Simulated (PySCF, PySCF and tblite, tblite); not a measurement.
**C₆H₁₂O: conformers and averaged spectra**

Which conformers does C₆H₁₂O (`OC1CCCCC1`) populate, and what do their averaged NMR parameters look like?

Programs: PySCF 2.14.0 with density-fitted response routines of our own, and tblite 0.8.0. All values are computed, except where a source is named. Atoms count from 0 throughout.

### 1 The molecule as given

19 atoms, charge 0, multiplicity 1; geometry from: MMFF94s geometry.

Bonds of the start (Å): C1–C2 1.52, C1–C6 1.52, C1–H8 1.11, C2–C3 1.54, C2–H10 1.09, C2–H9 1.09, C3–C4 1.52, C3–H11 1.11, C3–H12 1.09, C4–C5 1.52, C4–H13 1.09, C4–H14 1.10, C5–C6 1.53, C5–H15 1.09, C5–H16 1.10, C6–H17 1.09, C6–H18 1.10, O0–C1 1.44, O0–H7 0.97.

### 2 GFN2-xTB relaxation, conformer 1

What the job is given:

```
{"job": {"xc": "GFN2-xTB", "basis": "xTB", "kind": "relax"}, "charge": 0, "multiplicity": 1}
O      2.588400    -0.440200     0.189800
C      1.181500    -0.291500     0.435300
C      0.414300    -1.296200    -0.406900
C     -1.101400    -1.106400    -0.254100
C     -1.530500     0.323500    -0.515300
C     -0.753500     1.321800     0.327400
C      0.757900     1.146800     0.161600
H      2.740900    -0.233200    -0.744200
H      1.031600    -0.526700     1.506700
H      0.675800    -1.172900    -1.461800
H      0.691800    -2.317900    -0.145700
H     -1.394800    -1.393600     0.777200
H     -1.634600    -1.792000    -0.913200
H     -2.597900     0.433400    -0.330300
H     -1.375900     0.562000    -1.582200
H     -1.034100     2.345700     0.066600
H     -1.017000     1.192700     1.388300
H      1.054800     1.424100    -0.851600
H      1.293100     1.829900     0.840700
```

On the command line:

```bash
$ OMP_NUM_THREADS=1 python ens_run.py task.json out
```

One launch serves the whole session.

The program printed:

```text
step      E/eV     max force
  0    -627.14991    0.923
  1    -627.18289    0.230
  2    -627.18756    0.191
  3    -627.19423    0.216
  4    -627.19747    0.155
  5    -627.19946    0.110
  6    -627.20093    0.101
  7    -627.20260    0.137
  8    -627.20412    0.113
  9    -627.20561    0.093
 10    -627.20730    0.108
 11    -627.20936    0.148
 12    -627.21138    0.154
 13    -627.21286    0.102
 14    -627.21383    0.080
 15    -627.21460    0.062
 16    -627.21525    0.070
 17    -627.21576    0.063
 18    -627.21618    0.055
 19    -627.21654    0.052
 20    -627.21685    0.050
 21    -627.21707    0.040
 22    -627.21724    0.028
 23    -627.21724    0.028
 24    -627.21731    0.025
 25    -627.21744    0.018
 26    -627.21747    0.016
 27    -627.21754    0.014
 28    -627.21758    0.018
 29    -627.21762    0.018
 30    -627.21766    0.016
 31    -627.21773    0.018
 32    -627.21782    0.021
 33    -627.21789    0.021
 34    -627.21795    0.020
 35    -627.21800    0.018
 36    -627.21806    0.017
 37    -627.21810    0.019
 38    -627.21814    0.017
 39    -627.21818    0.017
 40    -627.21822    0.019
 41    -627.21826    0.017
 42    -627.21829    0.013
 43    -627.21832    0.013
 44    -627.21834    0.012
 45    -627.21837    0.012
 46    -627.21838    0.008
 47    -627.21839    0.005
 48    -627.21840    0.005
 49    -627.21840    0.004
```

The energy fell by 0.068 eV, and the atoms moved 0.07 Å (root mean square).

GFN2-xTB relaxation, conformer 2:

What the job is given:

```
{"job": {"xc": "GFN2-xTB", "basis": "xTB", "kind": "relax"}, "charge": 0, "multiplicity": 1}
O      2.600600    -0.216300     0.144800
C      1.245200    -0.104700    -0.327000
C      0.633500     1.178800     0.210500
C     -0.854700     1.286600    -0.163800
C     -1.629900     0.047800     0.319700
C     -1.009100    -1.243700    -0.210000
C      0.474900    -1.333700     0.151900
H      3.077700     0.577400    -0.162500
H      1.279900    -0.096700    -1.412300
H      0.741800     1.234900     1.301300
H      1.163100     2.045600    -0.195900
H     -0.960400     1.379800    -1.240800
H     -1.291300     2.181600     0.304000
H     -2.664600     0.117600    -0.028600
H     -1.653000     0.036800     1.410900
H     -1.543900    -2.103100     0.217700
H     -1.114400    -1.285800    -1.294400
H      0.583400    -1.454100     1.242200
H      0.911400    -2.239600    -0.274900
```

The program printed:

```text
step      E/eV     max force
  0    -627.10025    1.111
  1    -627.13252    0.230
  2    -627.13771    0.208
  3    -627.14295    0.213
  4    -627.14781    0.196
  5    -627.15098    0.115
  6    -627.15333    0.126
  7    -627.15529    0.115
  8    -627.15718    0.137
  9    -627.15883    0.102
 10    -627.16027    0.094
 11    -627.16159    0.078
 12    -627.16283    0.109
 13    -627.16382    0.092
 14    -627.16446    0.054
 15    -627.16488    0.048
 16    -627.16523    0.044
 17    -627.16556    0.048
 18    -627.16586    0.036
 19    -627.16586    0.036
 20    -627.16600    0.027
 21    -627.16627    0.025
 22    -627.16633    0.026
 23    -627.16654    0.027
 24    -627.16665    0.030
 25    -627.16677    0.025
 26    -627.16685    0.021
 27    -627.16692    0.019
 28    -627.16698    0.024
 29    -627.16703    0.020
 30    -627.16706    0.012
 31    -627.16709    0.012
 32    -627.16712    0.014
 33    -627.16714    0.013
 34    -627.16716    0.012
 35    -627.16718    0.012
 36    -627.16720    0.012
 37    -627.16721    0.011
 38    -627.16723    0.009
 39    -627.16724    0.005
 40    -627.16724    0.005
 41    -627.16725    0.003
```

Relaxing gained 0.067 eV and moved the atoms by 0.05 Å on average (rms).

### 3 GFN2-xTB relaxation, conformer 3

What the job is given:

```
{"job": {"xc": "GFN2-xTB", "basis": "xTB", "kind": "relax"}, "charge": 0, "multiplicity": 1}
O     -1.937300    -0.631100    -0.874300
C     -1.323900    -0.389700     0.376200
C     -0.882900     1.067000     0.498800
C      0.305900     1.411500    -0.401400
C      1.470000     0.447000    -0.142800
C      1.045400    -1.009100    -0.317300
C     -0.143400    -1.352300     0.570300
H     -1.295600    -0.447800    -1.574300
H     -2.072200    -0.606400     1.149800
H     -1.731300     1.724000     0.223900
H     -0.634500     1.289300     1.536300
H      0.626200     2.429900    -0.196900
H      0.006300     1.362900    -1.437900
H      1.867600     0.601700     0.860000
H      2.283200     0.686200    -0.843700
H      0.799000    -1.200800    -1.352700
H      1.894200    -1.660400    -0.062600
H     -0.462300    -2.386800     0.352500
H      0.175700    -1.325900     1.628800
```

The program printed:

```text
step      E/eV     max force
  0    -627.12524    0.710
  1    -627.15144    0.296
  2    -627.15598    0.249
  3    -627.16207    0.175
  4    -627.16418    0.119
  5    -627.16552    0.085
  6    -627.16659    0.085
  7    -627.16784    0.094
  8    -627.16903    0.096
  9    -627.17023    0.085
 10    -627.17145    0.099
 11    -627.17268    0.108
 12    -627.17381    0.084
 13    -627.17473    0.070
 14    -627.17537    0.055
 15    -627.17573    0.045
 16    -627.17592    0.038
 17    -627.17592    0.038
 18    -627.17599    0.033
 19    -627.17611    0.020
 20    -627.17616    0.019
 21    -627.17623    0.016
 22    -627.17626    0.014
 23    -627.17630    0.016
 24    -627.17634    0.016
 25    -627.17638    0.014
 26    -627.17642    0.013
 27    -627.17645    0.013
 28    -627.17648    0.012
 29    -627.17651    0.012
 30    -627.17652    0.007
 31    -627.17653    0.006
 32    -627.17654    0.005
 33    -627.17655    0.006
 34    -627.17655    0.004
 35    -627.17655    0.003
```

The energy fell by 0.051 eV, and the atoms moved 0.04 Å (root mean square).

**GFN2-xTB relaxation, conformer 4**

What the job is given:

```
{"job": {"xc": "GFN2-xTB", "basis": "xTB", "kind": "relax"}, "charge": 0, "multiplicity": 1}
O     -1.690100    -0.987300     0.820800
C     -1.174600    -0.549600    -0.440700
C      0.190400    -1.230000    -0.677600
C      1.252900    -0.736500     0.287500
C      1.372500     0.775500     0.299300
C      0.025500     1.448900     0.558600
C     -1.045100     0.972600    -0.416800
H     -1.776400    -1.947900     0.791400
H     -1.878900    -0.855700    -1.205100
H      0.079000    -2.315200    -0.580100
H      0.504400    -1.017500    -1.708400
H      2.215200    -1.193000     0.032200
H      1.007400    -1.087600     1.319000
H      1.763000     1.108800    -0.682800
H      2.098500     1.100500     1.050000
H     -0.285800     1.240200     1.603300
H      0.141500     2.540200     0.482800
H     -2.004900     1.413200    -0.125400
H     -0.804200     1.329700    -1.415400
```

The program printed:

```text
step      E/eV     max force
  0    -627.05104    1.189
  1    -627.09350    0.231
  2    -627.09804    0.164
  3    -627.10453    0.162
  4    -627.10826    0.160
  5    -627.11253    0.121
  6    -627.11466    0.095
  7    -627.11638    0.102
  8    -627.11796    0.121
  9    -627.11970    0.115
 10    -627.12136    0.094
 11    -627.12295    0.120
 12    -627.12447    0.105
 13    -627.12580    0.098
 14    -627.12677    0.085
 15    -627.12748    0.059
 16    -627.12816    0.067
 17    -627.12882    0.057
 18    -627.12933    0.057
 19    -627.12965    0.052
 20    -627.12992    0.047
 21    -627.13024    0.046
 22    -627.13054    0.035
 23    -627.13054    0.035
 24    -627.13065    0.023
 25    -627.13077    0.017
 26    -627.13080    0.016
 27    -627.13090    0.018
 28    -627.13094    0.017
 29    -627.13099    0.015
 30    -627.13104    0.015
 31    -627.13108    0.014
 32    -627.13111    0.014
 33    -627.13114    0.013
 34    -627.13117    0.014
 35    -627.13121    0.019
 36    -627.13125    0.016
 37    -627.13127    0.011
 38    -627.13128    0.010
 39    -627.13130    0.010
 40    -627.13132    0.011
 41    -627.13134    0.011
 42    -627.13135    0.009
 43    -627.13137    0.009
 44    -627.13139    0.010
 45    -627.13141    0.012
 46    -627.13143    0.011
 47    -627.13144    0.007
 48    -627.13145    0.005
 49    -627.13145    0.005
 50    -627.13145    0.004
```

Gain 0.080 eV; displacement 0.06 Å root mean square.

### 4 Shieldings, conformer 1: wB97X-D/pcSseg-1 in chloroform

What the job is given:

```
{"job": {"xc": "wB97X-D", "basis": "pcSseg-1", "solvent": "chloroform", "kind": "nmr", "pop": true}, "charge": 0, "multiplicity": 1}
O      2.578904    -0.458880     0.283740
C      1.184738    -0.291703     0.429476
C      0.398187    -1.270387    -0.447921
C     -1.102349    -1.105360    -0.228030
C     -1.533830     0.327920    -0.524629
C     -0.752684     1.309625     0.344035
C      0.747820     1.144290     0.124158
H      2.813445    -0.276102    -0.633548
H      0.992307    -0.513889     1.484902
H      0.637962    -1.078118    -1.498374
H      0.707574    -2.290915    -0.214233
H     -1.343529    -1.348729     0.809018
H     -1.646849    -1.799860    -0.871015
H     -2.604263     0.438848    -0.340450
H     -1.351282     0.551294    -1.578573
H     -1.048640     2.333809     0.107970
H     -0.985076     1.127082     1.395496
H      0.993632     1.377334    -0.916555
H      1.304130     1.832990     0.762826
```

The program printed:

```text
coarse grid: 15048 points
cycle   1  E = -310.8288297724  dE =  1.132e+00  |g| = 6.240e-01  |ddm| = 3.687e+00
cycle   2  E = -310.8338532301  dE = -5.023e-03  |g| = 6.525e-01  |ddm| = 8.487e-01
cycle   3  E = -310.9031770690  dE = -6.932e-02  |g| = 4.951e-02  |ddm| = 4.397e-01
cycle   4  E = -310.9036144735  dE = -4.374e-04  |g| = 2.419e-02  |ddm| = 5.163e-02
cycle   5  E = -310.9037532289  dE = -1.388e-04  |g| = 4.245e-03  |ddm| = 2.259e-02
cycle   6  E = -310.9037579841  dE = -4.755e-06  |g| = 4.944e-04  |ddm| = 4.828e-03
final grid: 142920 points
cycle   7  E = -310.9633704460  dE = -2.269e-04  |g| = 5.205e-03  |ddm| = 5.210e-02
cycle   8  E = -310.9633756193  dE = -5.173e-06  |g| = 4.177e-03  |ddm| = 1.221e-02
cycle   9  E = -310.9633796834  dE = -4.064e-06  |g| = 5.260e-04  |ddm| = 3.311e-03
cycle  10  E = -310.9633797808  dE = -9.738e-08  |g| = 3.783e-04  |ddm| = 1.419e-03
cycle  11  E = -310.9633798052  dE = -2.443e-08  |g| = 4.307e-05  |ddm| = 3.414e-04
cycle  12  E = -310.9633798063  dE = -1.061e-09  |g| = 1.003e-05  |ddm| = 1.463e-04
cycle  13  E = -310.9633798063  dE = -4.570e-11  |g| = 3.208e-06  |ddm| = 2.394e-05
converged SCF energy = -310.9633798063

GIAO shielding tensors (ppm)
atom      isotropic    diamagn.    paramagn.     s11        s22        s33       span
  0 O      270.394     390.537    -120.142    244.759    269.810    296.615     51.856
  1 C      112.276     244.688    -132.412     87.219     99.927    149.682     62.464
  2 C      146.446     248.464    -102.018    135.226    143.966    160.145     24.919
  3 C      158.730     247.536     -88.807    154.284    155.810    166.095     11.810
  4 C      158.281     247.474     -89.193    153.861    157.779    163.203      9.342
  5 C      158.735     247.534     -88.799    154.295    155.817    166.095     11.800
  6 C      146.456     248.443    -101.988    135.231    143.972    160.165     24.934
  7 H       31.188      32.235      -1.048     23.188     28.672     41.703     18.514
  8 H       28.437      31.228      -2.791     24.665     29.539     31.105      6.440
  9 H       30.841      32.072      -1.230     27.925     29.598     35.000      7.075
 10 H       29.758      30.445      -0.687     25.460     28.421     35.394      9.934
 11 H       30.567      31.082      -0.516     26.842     28.549     36.309      9.467
 12 H       30.064      29.689       0.376     24.898     27.967     37.328     12.430
 13 H       30.224      29.648       0.576     25.493     27.918     37.261     11.769
 14 H       30.793      31.112      -0.319     27.388     28.427     36.564      9.176
 15 H       30.063      29.742       0.321     24.897     27.965     37.327     12.430
 16 H       30.568      31.114      -0.546     26.841     28.550     36.311      9.470
 17 H       30.842      32.098      -1.256     27.925     29.598     35.001      7.076
 18 H       29.759      30.493      -0.734     25.459     28.424     35.395      9.936
```

Wall time 31 s (1 thread of Intel Xeon 6975P-C, shared host); peak memory 0.99 GiB.

In short: HOMO -9.36 eV, LUMO 3.50 eV; dipole 2.08 D.

Orbitals, density, ELF and potential are computed afterwards from the orbital file.

Frontier orbitals at wB97X-D/pcSseg-1, with the share of their density that lies nearest to each atom:

| orbital | energy (eV) | lies on |
| --- | --- | --- |
| HOMO | -9.36 | O0 43 %; C1, C2, C6 about 10 % each |
| LUMO | 3.50 | 5 H atoms about 11 % each; H8, H10, H18 about 6 % each |

ELF in a plane through or near 9 of the atoms.

Ten even steps from '0' (0.00) to '9' (1.00):
```
0000000000000000000000000000
0000000000000000000000000000
0000000000000000000000000000
0000000002452000477200000000
0000000038998103999920000000
0000000029998315999930000000
0000000004783576798400000000
0000134301439494264100000000
0000256731584676787468820000
0000267575476103722999980000
0000267575476102732999980000
0000256731584676787478720000
0000134301329494264100000000
0000000004783576798400000000
0000000029998315999930000000
0000000038998103999930000000
0000000002452000577200000000
0000000000000000000000000000
0000000000000000000000000000
0000000000000000000000000000
```
The map spans 10.8 Å across and 9.5 Å up, centred on the molecule. Atoms in the plane (x, y in Å): O0 (-2.6, 0.0), C2 (-0.6, -1.3), C3 (0.9, -1.3), C4 (1.6, 0.0), C5 (0.9, 1.3), C6 (-0.6, 1.3), H12 (1.4, -2.1), H13 (2.7, 0.0), H15 (1.4, 2.1).

On the surface of density 0.002 e/bohr³ the electrostatic potential runs from -1.88 V near O0 to 1.91 V near H7.

### 5 Single-point energy, conformer 1: B3LYP/def2-SVP in chloroform

The job, as its differences from that of step 4:

```diff
@@ -1,2 +1,2 @@
-{"job": {"xc": "wB97X-D", "basis": "pcSseg-1", "solvent": "chloroform", "kind": "nmr", "pop": true}, "charge": 0, "multiplicity": 1}
+{"job": {"xc": "B3LYP", "basis": "def2-SVP", "solvent": "chloroform", "kind": "sp"}, "charge": 0, "multiplicity": 1}
 O      2.578904    -0.458880     0.283740
```

The program printed:

```text
coarse grid: 15048 points
cycle   1  E = -310.6943327476  dE =  7.211e-01  |g| = 7.119e-01  |ddm| = 4.407e+00
cycle   2  E = -310.6216813844  dE =  7.265e-02  |g| = 9.523e-01  |ddm| = 2.258e+00
cycle   3  E = -310.8026125998  dE = -1.809e-01  |g| = 7.010e-02  |ddm| = 1.497e+00
cycle   4  E = -310.8033448645  dE = -7.323e-04  |g| = 3.848e-02  |ddm| = 1.092e-01
cycle   5  E = -310.8036871631  dE = -3.423e-04  |g| = 6.468e-03  |ddm| = 4.661e-02
cycle   6  E = -310.8036966342  dE = -9.471e-06  |g| = 9.160e-04  |ddm| = 9.559e-03
final grid: 142920 points
cycle   7  E = -310.8721155780  dE = -6.239e-05  |g| = 6.579e-03  |ddm| = 4.386e-02
cycle   8  E = -310.8721072637  dE =  8.314e-06  |g| = 8.830e-03  |ddm| = 1.607e-02
cycle   9  E = -310.8721268332  dE = -1.957e-05  |g| = 7.378e-04  |ddm| = 9.387e-03
cycle  10  E = -310.8721269242  dE = -9.106e-08  |g| = 2.793e-04  |ddm| = 1.226e-03
cycle  11  E = -310.8721269383  dE = -1.409e-08  |g| = 4.279e-05  |ddm| = 3.595e-04
cycle  12  E = -310.8721269387  dE = -3.934e-10  |g| = 6.936e-06  |ddm| = 6.265e-05
converged SCF energy = -310.8721269387
```

Wall time 7.6 s (1 thread of Intel Xeon 6975P-C, shared host); peak memory 0.75 GiB.

In short: HOMO -6.99 eV, LUMO 1.64 eV; dipole 1.87 D.

### 6 Shieldings, conformer 2: wB97X-D/pcSseg-1 in chloroform

What the job is given:

```
{"job": {"xc": "wB97X-D", "basis": "pcSseg-1", "solvent": "chloroform", "kind": "nmr", "pop": false}, "charge": 0, "multiplicity": 1}
O      2.589111    -0.249525     0.088994
C      1.244600    -0.104016    -0.325642
C      0.615560     1.178972     0.224068
C     -0.854811     1.270192    -0.171701
C     -1.620403     0.049882     0.330519
C     -0.997889    -1.230203    -0.219131
C      0.472171    -1.323039     0.173952
H      3.073137     0.551292    -0.139488
H      1.201214    -0.078408    -1.428813
H      0.707301     1.171612     1.312581
H      1.160388     2.048990    -0.154904
H     -0.933176     1.323895    -1.260388
H     -1.291071     2.182184     0.240937
H     -2.666743     0.116779     0.025453
H     -1.589039     0.027763     1.422020
H     -1.535096    -2.100322     0.162439
H     -1.083009    -1.235059    -1.308447
H      0.570913    -1.367878     1.259814
H      0.927039    -2.223862    -0.239725
```

The program printed:

```text
coarse grid: 15048 points
cycle   1  E = -310.8316447123  dE =  1.131e+00  |g| = 6.286e-01  |ddm| = 3.690e+00
cycle   2  E = -310.8358465454  dE = -4.202e-03  |g| = 6.615e-01  |ddm| = 9.351e-01
cycle   3  E = -310.9074513126  dE = -7.160e-02  |g| = 4.792e-02  |ddm| = 4.823e-01
cycle   4  E = -310.9078644668  dE = -4.132e-04  |g| = 2.386e-02  |ddm| = 5.157e-02
cycle   5  E = -310.9079988555  dE = -1.344e-04  |g| = 4.148e-03  |ddm| = 2.251e-02
cycle   6  E = -310.9080034710  dE = -4.616e-06  |g| = 4.979e-04  |ddm| = 4.701e-03
final grid: 142920 points
cycle   7  E = -310.9632700581  dE = -3.073e-04  |g| = 4.878e-03  |ddm| = 5.228e-02
cycle   8  E = -310.9632755481  dE = -5.490e-06  |g| = 3.617e-03  |ddm| = 1.157e-02
cycle   9  E = -310.9632783045  dE = -2.756e-06  |g| = 8.266e-04  |ddm| = 3.102e-03
cycle  10  E = -310.9632784931  dE = -1.885e-07  |g| = 3.776e-04  |ddm| = 1.574e-03
cycle  11  E = -310.9632785195  dE = -2.647e-08  |g| = 5.991e-05  |ddm| = 3.786e-04
cycle  12  E = -310.9632785213  dE = -1.736e-09  |g| = 1.078e-05  |ddm| = 1.757e-04
cycle  13  E = -310.9632785213  dE = -6.321e-11  |g| = 3.614e-06  |ddm| = 3.080e-05
converged SCF energy = -310.9632785213

GIAO shielding tensors (ppm)
atom      isotropic    diamagn.    paramagn.     s11        s22        s33       span
  0 O      274.945     388.657    -113.712    227.885    277.098    319.851     91.967
  1 C      112.191     244.764    -132.573     91.507     96.347    148.720     57.213
  2 C      146.747     248.810    -102.063    135.591    144.254    160.395     24.804
  3 C      159.635     247.582     -87.947    155.107    155.819    167.979     12.872
  4 C      158.540     247.149     -88.609    154.574    157.980    163.066      8.491
  5 C      159.680     247.199     -87.520    155.514    156.349    167.176     11.662
  6 C      150.219     247.039     -96.821    140.189    150.217    160.250     20.061
  7 H       30.592      30.986      -0.394     21.660     27.153     42.964     21.304
  8 H       28.118      31.686      -3.567     23.994     29.371     30.990      6.996
  9 H       30.609      31.675      -1.066     27.734     29.199     34.895      7.161
 10 H       30.003      31.239      -1.236     25.586     28.832     35.592     10.006
 11 H       30.611      31.207      -0.597     26.891     28.599     36.342      9.451
 12 H       30.096      29.761       0.335     24.896     28.010     37.382     12.487
 13 H       30.214      29.508       0.707     25.392     27.955     37.297     11.905
 14 H       30.762      30.841      -0.079     27.290     28.421     36.576      9.286
 15 H       30.060      29.446       0.614     24.871     27.934     37.374     12.504
 16 H       30.606      30.892      -0.286     26.890     28.508     36.420      9.530
 17 H       30.665      31.116      -0.452     27.621     29.182     35.191      7.571
 18 H       29.821      29.957      -0.136     25.223     28.488     35.752     10.530
```

Run time: 25 s. Hardware: 1 thread of Intel Xeon 6975P-C, shared host; peak memory 1.1 GiB.

This run: HOMO -9.53 eV, LUMO 3.45 eV; dipole 2.00 D.

### 7 Single-point energy, conformer 2: B3LYP/def2-SVP in chloroform

The job, as its differences from that of step 6:

```diff
@@ -1,2 +1,2 @@
-{"job": {"xc": "wB97X-D", "basis": "pcSseg-1", "solvent": "chloroform", "kind": "nmr", "pop": false}, "charge": 0, "multiplicity": 1}
+{"job": {"xc": "B3LYP", "basis": "def2-SVP", "solvent": "chloroform", "kind": "sp"}, "charge": 0, "multiplicity": 1}
 O      2.589111    -0.249525     0.088994
```

The program printed:

```text
coarse grid: 15048 points
cycle   1  E = -310.6948061469  dE =  7.218e-01  |g| = 7.162e-01  |ddm| = 4.403e+00
cycle   2  E = -310.6137424639  dE =  8.106e-02  |g| = 9.752e-01  |ddm| = 2.243e+00
cycle   3  E = -310.8044925885  dE = -1.908e-01  |g| = 6.760e-02  |ddm| = 1.434e+00
cycle   4  E = -310.8051425129  dE = -6.499e-04  |g| = 3.892e-02  |ddm| = 1.056e-01
cycle   5  E = -310.8054943217  dE = -3.518e-04  |g| = 6.168e-03  |ddm| = 4.769e-02
cycle   6  E = -310.8055029640  dE = -8.642e-06  |g| = 7.963e-04  |ddm| = 9.441e-03
final grid: 142920 points
cycle   7  E = -310.8723210993  dE = -6.707e-05  |g| = 6.448e-03  |ddm| = 6.006e-02
cycle   8  E = -310.8723131428  dE =  7.956e-06  |g| = 8.675e-03  |ddm| = 1.644e-02
cycle   9  E = -310.8723319712  dE = -1.883e-05  |g| = 6.983e-04  |ddm| = 9.389e-03
cycle  10  E = -310.8723320536  dE = -8.245e-08  |g| = 2.748e-04  |ddm| = 1.217e-03
cycle  11  E = -310.8723320673  dE = -1.364e-08  |g| = 4.593e-05  |ddm| = 3.402e-04
cycle  12  E = -310.8723320677  dE = -4.446e-10  |g| = 5.539e-06  |ddm| = 6.724e-05
converged SCF energy = -310.8723320677
```

Wall time 7.9 s (1 thread of Intel Xeon 6975P-C, shared host); peak memory 0.76 GiB.

This run: HOMO -7.12 eV, LUMO 1.59 eV; dipole 1.79 D.

(Continued in part 2 of 3.)
